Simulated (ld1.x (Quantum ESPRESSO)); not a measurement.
# An RRKJ potential for Pt, from input to tests

Do these settings give a usable potential? It is generated, then checked for transferability, scattering, ghosts and hardness.

The numbers are computed with ld1.x (Quantum ESPRESSO) 7.5 (PBE, scalar-relativistic, spin-unpolarised reference atom).

## 1. The atom and the settings

The settings as typed:

- element: platinum (Pt, Z = 78)
- type: norm-conserving RRKJ (Kleinman–Bylander form)
- frozen core: [Kr] 4d10 4f14
- valence charge: 18
- reference configuration: 5s2 5p6 5d9 6s1 6p0
- partial waves: 5p (bound): rc 1.30 bohr; 5d (bound): rc 2.30 bohr; 5s (bound): rc 1.35 bohr
- occupied shells without a wave: 6s
- local potential: the s channel
- core correction: not asked for

## 2. Generating the potential

The input, Pt.in:

```
 &input
   title='Pt', zed=78., rel=1, dft='PBE', iswitch=3,
   config='[Xe] 4f14 5d9 6s1 6p0',
   nld=3, rlderiv=2.50, eminld=-9.0, emaxld=5.0, deld=0.04
 /
 &inputp
   pseudotype=2, tm=.false., lloc=0,
   nlcc=.false.,
   file_pseudopw='Pt.UPF', file_wfcaegen='ae.wfc', file_wfcncgen='nc.wfc', file_beta='beta', file_chi='chi'
 /
3
5P  2  1   6.00   0.00  1.30  1.30  0.0
5D  3  2   9.00   0.00  2.30  2.30  0.0
5S  1  0   2.00   0.00  1.35  1.35  0.0
 &test
   configts(1)='5s2 5p6 5d9 6s1 6p0'
 /
```

The run is started by

```console
$ ld1.x < Pt.in > Pt.out
```

The output, Pt.out (without the banner and most projector matrices):

```text
     Program LD1 v.7.5
     --------------------------- All-electron run ----------------------------

     Pt
     scalar relativistic calculation

     atomic number is 78.00
     dft =PBE   lsd =0 sic =0 latt =0  beta=0.20 tr2=1.0E-14
     Exchange-correlation= PBE
                           (   1   4   3   4   0   0   0)
     mesh =1277 r(mesh) =  98.81913 a.u. xmin = -7.00 dx = 0.01250
     1 Ry =  13.60569312 eV, c = 137.03599908

     n l     nl                  e(Ry)          e(Ha)          e(eV)
     1 0     1S 1( 2.00)     -5765.1789     -2882.5894    -78439.2542
     2 0     2S 1( 2.00)     -1012.7710      -506.3855    -13779.4512
     2 1     2P 1( 6.00)      -877.5779      -438.7889    -11940.0552
     3 0     3S 1( 2.00)      -237.8928      -118.9464     -3236.6959
     3 1     3P 1( 6.00)      -198.5305       -99.2653     -2701.1453
     4 0     4S 1( 2.00)       -51.1201       -25.5601      -695.5248
     4 1     4P 1( 6.00)       -38.2145       -19.1072      -519.9347
     3 2     3D 1(10.00)      -155.8883       -77.9441     -2120.9682
     5 0     5S 1( 2.00)        -7.4835        -3.7418      -101.8186
     5 1     5P 1( 6.00)        -4.1173        -2.0586       -56.0182
     4 2     4D 1(10.00)       -22.5518       -11.2759      -306.8335
     4 3     4F 1(14.00)        -5.1506        -2.5753       -70.0775
     5 2     5D 1( 9.00)        -0.4514        -0.2257        -6.1410
     6 0     6S 1( 1.00)        -0.4159        -0.2080        -5.6590
     6 1     6P 1( 0.00)        -0.0618        -0.0309        -0.8404

     final scf error:  8.4E-15 reached in  33 iterations

     Etot =  -36827.040744 Ry,  -18413.520372 Ha, -501057.414987 eV

     Ekin =   41083.472486 Ry,   20541.736243 Ha,  558969.119073 eV
     Encl =  -91527.342179 Ry,  -45763.671089 Ha,-1245292.930048 eV
     Eh   =   14325.193858 Ry,    7162.596929 Ha,  194904.191556 eV
     Exc  =    -708.364909 Ry,    -354.182454 Ha,   -9637.795568 eV

     normalization and overlap integrals

     s(1S/1S) =  1.000000  <r> =   0.0171  <r2> =    0.0004  r(max) =   0.0106
     s(2S/2S) =  1.000000  <r> =   0.0723  <r2> =    0.0062  r(max) =   0.0612
     s(2P/2P) =  1.000000  <r> =   0.0652  <r2> =    0.0052  r(max) =   0.0507
     s(3S/3S) =  1.000000  <r> =   0.1871  <r2> =    0.0400  r(max) =   0.1726
     s(3P/3P) =  1.000000  <r> =   0.1882  <r2> =    0.0411  r(max) =   0.1726
     s(4S/4S) =  1.000000  <r> =   0.4150  <r2> =    0.1944  r(max) =   0.3890
     s(4P/4P) =  1.000000  <r> =   0.4419  <r2> =    0.2219  r(max) =   0.4089
     s(3D/3D) =  1.000000  <r> =   0.1704  <r2> =    0.0340  r(max) =   0.1396
     s(5S/5S) =  1.000000  <r> =   0.9525  <r2> =    1.0184  r(max) =   0.8657
     s(5P/5P) =  1.000000  <r> =   1.1047  <r2> =    1.3824  r(max) =   0.9810
     s(4D/4D) =  1.000000  <r> =   0.4682  <r2> =    0.2534  r(max) =   0.4193
     s(4F/4F) =  1.000000  <r> =   0.5162  <r2> =    0.3247  r(max) =   0.3842
     s(5D/5D) =  1.000000  <r> =   1.6991  <r2> =    3.5189  r(max) =   1.2596
     s(6S/6S) =  1.000000  <r> =   2.9330  <r2> =    9.9362  r(max) =   2.3828
     s(6P/6P) =  1.000000  <r> =   5.0579  <r2> =   31.0052  r(max) =   3.6906

     ------------------------ End of All-electron run ------------------------

     --------------------- Generating NC pseudopotential ---------------------

      Generating local pot.: lloc=0, matching radius rcloc =   1.3500

      Wfc   5P  rcut= 1.308  Estimated cut-off energy=      105.12 Ry
      This function has    0 nodes for 0 < r <    1.308

      Wfc   5D  rcut= 2.324  Estimated cut-off energy=       43.72 Ry
      This function has    0 nodes for 0 < r <    2.324

     ------------------- End of pseudopotential generation -------------------

     [... the all-electron block is printed once more ...]


     Computing logarithmic derivative in   2.48945
     Message from routine compute phi:
     negative determinant

      ld=  -1.112293 f2ae -3.414935 faenor  0.647048
     Computing logarithmic derivative in   2.48945
     Computing the partial wave expansion
       no projector for channel:   0
     R is outside the sphere for l=    1 j= 0.00
     R is outside the sphere for l=    2 j= 0.00

     ---------------------- Testing the pseudopotential ----------------------

     Pt
     scalar relativistic calculation

     atomic number is 78.00   valence charge is 18.00
     dft =PBE   lsd =0 sic =0 latt =0  beta=0.20 tr2=1.0E-14
     mesh =1277 r(mesh) =  98.81913 xmin = -7.00 dx = 0.01250

     n l     nl             e AE (Ry)        e PS (Ry)    De AE-PS (Ry)
     1 0     5S   1( 2.00)       -7.48353       -7.48354        0.00001
     2 1     5P   1( 6.00)       -4.11726       -4.11728        0.00001
     3 2     5D   1( 9.00)       -0.45135       -0.45135        0.00000
     2 0     6S   1( 1.00)       -0.41593       -0.48567        0.06974  !
     3 1     6P   1( 0.00)       -0.06177       -0.06327        0.00150

     eps = 4.1E-15  iter = 17

     Etot =  -36827.040744 Ry,  -18413.520372 Ha, -501057.414987 eV
     Etotps =  -238.808549 Ry,    -119.404274 Ha,   -3249.155829 eV

     Ekin =      73.888209 Ry,      36.944104 Ha,    1005.300293 eV
     Encl =    -497.124925 Ry,    -248.562462 Ha,   -6763.729168 eV
     Ehrt =     201.501776 Ry,     100.750888 Ha,    2741.571331 eV
     Ecxc =     -22.883879 Ry,     -11.441939 Ha,    -311.351030 eV
     Epseu=       5.810270 Ry,       2.905135 Ha,      79.052744 eV

     ---------------------- End of pseudopotential test ----------------------
```

Wall time 2.4 s (1 thread of Neoverse-V1, shared host). (Generation and the later configuration tests together.)

Partial waves on a coarse radial grid (AE all-electron, PS pseudo):

```tsv
r (bohr)	5d AE	5d PS
0.115	0.2600	0.0026
0.230	-0.1411	0.0202
0.345	-0.3918	0.0642
0.460	-0.2732	0.1402
0.575	0.0043	0.2460
0.690	0.2882	0.3732
0.805	0.5166	0.5081
0.920	0.6764	0.6355
1.035	0.7743	0.7415
1.150	0.8232	0.8164
1.265	0.8365	0.8559
1.380	0.8254	0.8615
1.495	0.7984	0.8391
1.610	0.7617	0.7975
1.725	0.7197	0.7454
1.840	0.6753	0.6904
1.955	0.6305	0.6374
2.070	0.5864	0.5887
2.185	0.5440	0.5443
2.300	0.5037	0.5037
2.415	0.4656	0.4656
2.530	0.4299	0.4299
2.645	0.3967	0.3967
2.760	0.3657	0.3657
2.875	0.3370	0.3370
2.990	0.3105	0.3105
```

## 3. Testing the new file in other configurations

The input, Pt.test.in:

```
 &input
   title='Pt', zed=78., rel=1, dft='PBE', iswitch=2,
   config='[Xe] 4f14 5d9 6s1 6p0'
 /
 &test
   file_pseudo='Pt.UPF', nconf=8,
   configts(1)='5s2 5p6 5d9 6s1 6p0',
   configts(2)='5s2 5p6 5d9 6s0 6p0',
   configts(3)='5s2 5p6 5d8 6s0 6p0',
   configts(4)='5s2 5p6 5d7 6s0 6p0',
   configts(5)='5s2 5p6 5d8 6s1 6p0',
   configts(6)='5s2 5p6 5d8 6s2 6p0',
   configts(7)='5s2 5p6 5d10 6s0 6p0',
   configts(8)='5s1 5p6 5d9 6s1 6p0'
 /
```

The run is started by

```console
$ ld1.x < Pt.test.in > Pt.test.out
```

Pt.test.out, the pseudopotential blocks:

```text
     ---------------------- Testing the pseudopotential ----------------------

     Pt
     scalar relativistic calculation

     atomic number is 78.00   valence charge is 18.00
     dft =PBE   lsd =0 sic =0 latt =0  beta=0.20 tr2=1.0E-14
     mesh =1277 r(mesh) =  98.81913 xmin = -7.00 dx = 0.01250

     n l     nl             e AE (Ry)        e PS (Ry)    De AE-PS (Ry)
     1 0     5S   1( 2.00)       -7.48353       -7.48354        0.00001
     2 1     5P   1( 6.00)       -4.11726       -4.11728        0.00001
     3 2     5D   1( 9.00)       -0.45135       -0.45135        0.00000
     2 0     6S   1( 1.00)       -0.41593       -0.48567        0.06974  !
     3 1     6P   1( 0.00)       -0.06177       -0.06327        0.00150

     eps = 2.5E-15  iter = 30

     Etot =  -36827.040744 Ry,  -18413.520372 Ha, -501057.414987 eV
     Etotps =  -238.808547 Ry,    -119.404274 Ha,   -3249.155809 eV

     Ekin =      73.888210 Ry,      36.944105 Ha,    1005.300305 eV
     Encl =    -497.124923 Ry,    -248.562461 Ha,   -6763.729144 eV
     Ehrt =     201.501775 Ry,     100.750888 Ha,    2741.571314 eV
     Ecxc =     -22.883878 Ry,     -11.441939 Ha,    -311.351028 eV
     Epseu=       5.810269 Ry,       2.905135 Ha,      79.052744 eV

     ---------------------- End of pseudopotential test ----------------------

     ---------------------- Testing the pseudopotential ----------------------

     Pt
     [...]
     n l     nl             e AE (Ry)        e PS (Ry)    De AE-PS (Ry)
     1 0     5S   1( 2.00)       -8.08868       -8.13006        0.04137  !
     2 1     5P   1( 6.00)       -4.72626       -4.76482        0.03856  !
     3 2     5D   1( 9.00)       -1.05131       -1.08079        0.02948  !
     2 0     6S   1( 0.00)       -0.94666       -1.04944        0.10278  !
     3 1     6P   1( 0.00)       -0.48931       -0.50470        0.01539  !

     eps = 2.3E-15  iter = 21

     Etot =  -36826.365005 Ry,  -18413.182502 Ha, -501048.221089 eV
     Etotps =  -238.046579 Ry,    -119.023289 Ha,   -3238.788699 eV
     dEtot_ae =       0.675739 Ry
     dEtot_ps =       0.761969 Ry,   Delta E=      -0.086230 Ry

     [...]
     ---------------------- End of pseudopotential test ----------------------

     ---------------------- Testing the pseudopotential ----------------------

     Pt
     [...]
     n l     nl             e AE (Ry)        e PS (Ry)    De AE-PS (Ry)
     1 0     5S   1( 2.00)       -9.02316       -9.07285        0.04969  !
     2 1     5P   1( 6.00)       -5.64791       -5.69502        0.04710  !
     3 2     5D   1( 8.00)       -1.90197       -1.93750        0.03553  !
     2 0     6S   1( 0.00)       -1.62679       -1.76353        0.13674  !
     3 1     6P   1( 0.00)       -1.05468       -1.07852        0.02384  !

     eps = 2.6E-15  iter = 19

     Etot =  -36824.897554 Ry,  -18412.448777 Ha, -501028.255408 eV
     Etotps =  -236.546166 Ry,    -118.273083 Ha,   -3218.374540 eV
     dEtot_ae =       2.143189 Ry
     dEtot_ps =       2.262382 Ry,   Delta E=      -0.119192 Ry

     [...]
     ---------------------- End of pseudopotential test ----------------------

     ---------------------- Testing the pseudopotential ----------------------

     Pt
     [...]
     n l     nl             e AE (Ry)        e PS (Ry)    De AE-PS (Ry)
     1 0     5S   1( 2.00)      -10.07200      -10.12645        0.05445  !
     2 1     5P   1( 6.00)       -6.67718       -6.72960        0.05242  !
     3 2     5D   1( 7.00)       -2.84915       -2.88667        0.03752  !
     2 0     6S   1( 0.00)       -2.37844       -2.55407        0.17563  !
     3 1     6P   1( 0.00)       -1.70109       -1.73408        0.03299  !

     eps = 8.8E-15  iter = 25

     Etot =  -36822.529665 Ry,  -18411.264833 Ha, -500996.038641 eV
     Etotps =  -234.140896 Ry,    -117.070448 Ha,   -3185.649185 eV
     dEtot_ae =       4.511078 Ry
     dEtot_ps =       4.667651 Ry,   Delta E=      -0.156573 Ry

     [...]
     ---------------------- End of pseudopotential test ----------------------

     ---------------------- Testing the pseudopotential ----------------------

     Pt
     [...]
     n l     nl             e AE (Ry)        e PS (Ry)    De AE-PS (Ry)
     1 0     5S   1( 2.00)       -8.31551       -8.31571        0.00020
     2 1     5P   1( 6.00)       -4.93925       -4.94090        0.00165
     3 2     5D   1( 8.00)       -1.21272       -1.21504        0.00232
     2 0     6S   1( 1.00)       -1.02650       -1.12524        0.09874  !
     3 1     6P   1( 0.00)       -0.53658       -0.54317        0.00659  !

     eps = 7.5E-15  iter = 32

     Etot =  -36826.219990 Ry,  -18413.109995 Ha, -501046.248059 eV
     Etotps =  -237.986254 Ry,    -118.993127 Ha,   -3237.967945 eV
     dEtot_ae =       0.820754 Ry
     dEtot_ps =       0.822293 Ry,   Delta E=      -0.001539 Ry

     [...]
     ---------------------- End of pseudopotential test ----------------------

     ---------------------- Testing the pseudopotential ----------------------

     Pt
     [...]
     n l     nl             e AE (Ry)        e PS (Ry)    De AE-PS (Ry)
     1 0     5S   1( 2.00)       -7.68517       -7.64510       -0.04006  !
     2 1     5P   1( 6.00)       -4.30656       -4.27090       -0.03567  !
     3 2     5D   1( 8.00)       -0.59130       -0.56509       -0.02621  !
     2 0     6S   1( 2.00)       -0.47787       -0.54365        0.06578  !
     3 1     6P   1( 0.00)       -0.08528       -0.08081       -0.00448

     eps = 3.2E-15  iter = 25

     Etot =  -36826.966904 Ry,  -18413.483452 Ha, -501056.410345 eV
     Etotps =  -238.815398 Ry,    -119.407699 Ha,   -3249.249024 eV
     dEtot_ae =       0.073840 Ry
     dEtot_ps =      -0.006851 Ry,   Delta E=       0.080691 Ry

     [...]
     ---------------------- End of pseudopotential test ----------------------

     ---------------------- Testing the pseudopotential ----------------------

     Pt
     [...]
     n l     nl             e AE (Ry)        e PS (Ry)    De AE-PS (Ry)
     1 0     5S   1( 2.00)       -7.30575       -7.33589        0.03014  !
     2 1     5P   1( 6.00)       -3.94931       -3.97666        0.02734  !
     3 2     5D   1(10.00)       -0.32789       -0.34812        0.02023  !
     2 0     6S   1( 0.00)       -0.35939       -0.43247        0.07309  !
     3 1     6P   1( 0.00)       -0.04081       -0.04800        0.00719  !

     eps = 3.7E-15  iter = 21

     Etot =  -36827.042042 Ry,  -18413.521021 Ha, -501057.432653 eV
     Etotps =  -238.748675 Ry,    -119.374337 Ha,   -3248.341205 eV
     dEtot_ae =      -0.001298 Ry
     dEtot_ps =       0.059872 Ry,   Delta E=      -0.061171 Ry

     [...]
     ---------------------- End of pseudopotential test ----------------------

     ---------------------- Testing the pseudopotential ----------------------

     Pt
     [...]
     n l     nl             e AE (Ry)        e PS (Ry)    De AE-PS (Ry)
     1 0     5S   1( 1.00)       -8.50760       -8.54351        0.03591  !
     2 1     5P   1( 6.00)       -5.09411       -5.11781        0.02370  !
     3 2     5D   1( 9.00)       -1.29312       -1.29378        0.00066
     2 0     6S   1( 1.00)       -1.03932       -1.15188        0.11256  !
     3 1     6P   1( 0.00)       -0.53956       -0.54681        0.00725  !

     eps = 4.6E-15  iter = 26

     Etot =  -36819.066865 Ry,  -18409.533432 Ha, -500948.924835 eV
     Etotps =  -230.810365 Ry,    -115.405183 Ha,   -3140.334999 eV
     dEtot_ae =       7.973879 Ry
     dEtot_ps =       7.998182 Ry,   Delta E=      -0.024303 Ry

     [...]
     ---------------------- End of pseudopotential test ----------------------
```

Energies count from the reference configuration 5s2 5p6 5d9 6s1 6p0; the error is all-electron less pseudo.

```csv
valence configuration,charge,ΔE all-electron (eV),error AE − PS (meV)
5s2 5p6 5d9 6s0 6p0,+1,9.194,-1173
5s2 5p6 5d8 6s0 6p0,+2,29.160,-1622
5s2 5p6 5d7 6s0 6p0,+3,61.376,-2130
5s2 5p6 5d8 6s1 6p0,+1,11.167,-21
5s2 5p6 5d8 6s2 6p0,0,1.005,+1098
5s2 5p6 5d10 6s0 6p0,0,-0.018,-832
5s1 5p6 5d9 6s1 6p0,+1,108.490,-331
```

## 4. Logarithmic derivatives

Taken from the files of the generation run. The phase is arctan(r·u′/u) with u = r·R, unwrapped, with energies in Ry. A pole is an energy at which the radial function vanishes at the test radius. The pseudo phase is shifted by a multiple of π to meet the all-electron one at the reference energy. Levels narrower than the energy grid can be missing from the poles. The last column is the largest difference on the grid between −1 and +1 Ry.

| channel | radius (bohr) | reference (Ry) | poles AE | poles PS | window around the reference with phases within 0.05 rad (Ry) | largest difference near zero (rad) |
| --- | --- | --- | --- | --- | --- | --- |
| s | 2.49 | -7.48 | -7.46, 2.17 | -7.46, 1.55 | below -1.4 | 0.360 |
| p | 2.49 | -4.12 | -4.05, 4.07 | -4.05, 3.92 | below 0.6 | 0.054 |
| d | 2.49 | -0.45 | 0.04 | 0.05 | below 2.3 | 0.005 |

Phases (rad) along the scan:

```tsv
E (Ry)	s AE	s PS	p AE	p PS
-9.00	1.426	1.426	1.430	1.430
-8.52	1.420	1.420	1.426	1.426
-8.04	1.412	1.412	1.421	1.421
-7.56	1.359	1.359	1.415	1.415
-7.08	-1.726	-1.726	1.409	1.409
-6.60	-1.738	-1.738	1.402	1.402
-6.12	-1.747	-1.747	1.393	1.393
-5.64	-1.757	-1.757	1.381	1.381
-5.16	-1.768	-1.769	1.365	1.365
-4.68	-1.782	-1.782	1.333	1.333
-4.20	-1.798	-1.799	0.662	0.661
-3.72	-1.818	-1.819	-1.733	-1.733
-3.24	-1.844	-1.846	-1.777	-1.777
-2.76	-1.880	-1.883	-1.806	-1.806
-2.28	-1.932	-1.939	-1.836	-1.837
-1.80	-2.015	-2.032	-1.874	-1.874
-1.32	-2.170	-2.221	-1.925	-1.926
-0.84	-2.535	-2.724	-2.003	-2.005
-0.36	-3.413	-3.774	-2.136	-2.142
0.12	-4.151	-4.332	-2.406	-2.424
0.60	-4.437	-4.540	-3.029	-3.076
1.08	-4.569	-4.645	-3.847	-3.891
1.56	-4.647	-4.713	-4.266	-4.290
2.04	-4.700	-4.766	-4.454	-4.470
2.52	-4.742	-4.813	-4.557	-4.569
3.00	-4.777	-4.863	-4.622	-4.632
3.48	-4.812	-4.926	-4.668	-4.679
3.96	-4.849	-5.017	-4.705	-4.715
4.44	-4.892	-5.187	-4.736	-4.748
4.92	-4.947	-5.618	-4.764	-4.778
```

## 5. Plane-wave convergence, by spherical Bessel functions

This step uses the generator's waves and projectors in a separate script. Basis: spherical Bessel functions vanishing at 20 bohr, q² up to the cutoff; potential fixed at the reference.

All-electron valence levels (Ry): 5p -4.1173, 6p -0.0618, 5d -0.4513, 5s -7.4835, 6s -0.4159. The lowest levels of each channel (Ry) by cutoff; the last column sums, over occupied levels, occupation times the distance from the level at 400 Ry. A positive value at high cutoff is not a bound level.

```tsv
cutoff (Ry)	p #1	p #2	d #1	s #1	s #2	f #1	Σ f·Δε (mRy)
8	-2.7420	-0.0187	0.0284	-6.9127	-0.3773	0.1139	13819.5
15	-3.7115	-0.0488	-0.2637	-7.0000	-0.4486	0.1139	5127.4
21	-3.7918	-0.0542	-0.4235	-7.1357	-0.4510	0.1139	2934.0
35	-3.8668	-0.0558	-0.4513	-7.4151	-0.4711	0.1139	1655.1
45	-3.9826	-0.0588	-0.4513	-7.4562	-0.4811	0.1139	867.4
60	-4.0814	-0.0619	-0.4513	-7.4601	-0.4840	0.1139	264.1
80	-4.1156	-0.0631	-0.4513	-7.4751	-0.4843	0.1139	28.4
100	-4.1167	-0.0632	-0.4513	-7.4822	-0.4853	0.1139	6.6
110	-4.1168	-0.0632	-0.4513	-7.4825	-0.4855	0.1139	5.0
140	-4.1172	-0.0632	-0.4513	-7.4830	-0.4856	0.1139	1.7
160	-4.1172	-0.0632	-0.4513	-7.4834	-0.4856	0.1139	0.8
200	-4.1173	-0.0632	-0.4513	-7.4835	-0.4857	0.1139	0.2
400	-4.1173	-0.0632	-0.4513	-7.4835	-0.4857	0.1139	0.0
```

The sum stays within 10 mRy from 100 Ry and within 1 mRy from 160 Ry. The sum leaves out empty levels, which can need more. Ghost test: no level below the all-electron spectrum of its channel (p, d, s, f tested).

## 6. Outcome

| quantity | value |
| --- | --- |
| cutoffs for 10 and 1 mRy, occupied levels | 100 Ry and 160 Ry |
| bound ghosts | none found |
| largest miss of a reference level | 949 meV (6s) |
| largest test error (AE − PS) | -2130 meV, for 5s2 5p6 5d7 6s0 6p0 |
| largest phase difference near zero energy, channels read | 0.360 rad |

In words: Already in the reference configuration the 6s level is off by 949 meV; it has no partial wave or projector of its own. The worst unpolarised test, 5s2 5p6 5d7 6s0 6p0, is off by 2130 meV on 61.4 eV; by total energies transferability rates as poor. That test lies far up in energy; among those under 40 eV, nearer to bonding, the largest error is 1622 meV. By its cutoff, 100 Ry for the looser tolerance, it is hard. The slowest occupied level is 5s: taken alone it needs 110 Ry to come within 1 mRy, against 90 Ry for 6s. It is free of bound ghosts as far as tested. Near zero energy the largest phase difference among the channels read is 0.36 rad, in the s channel. In the s channel the atom's pole at 2.17 Ry sits lower, at 1.55 Ry, in the pseudo curve. These are tests on the free atom; a crystal test is still owed.
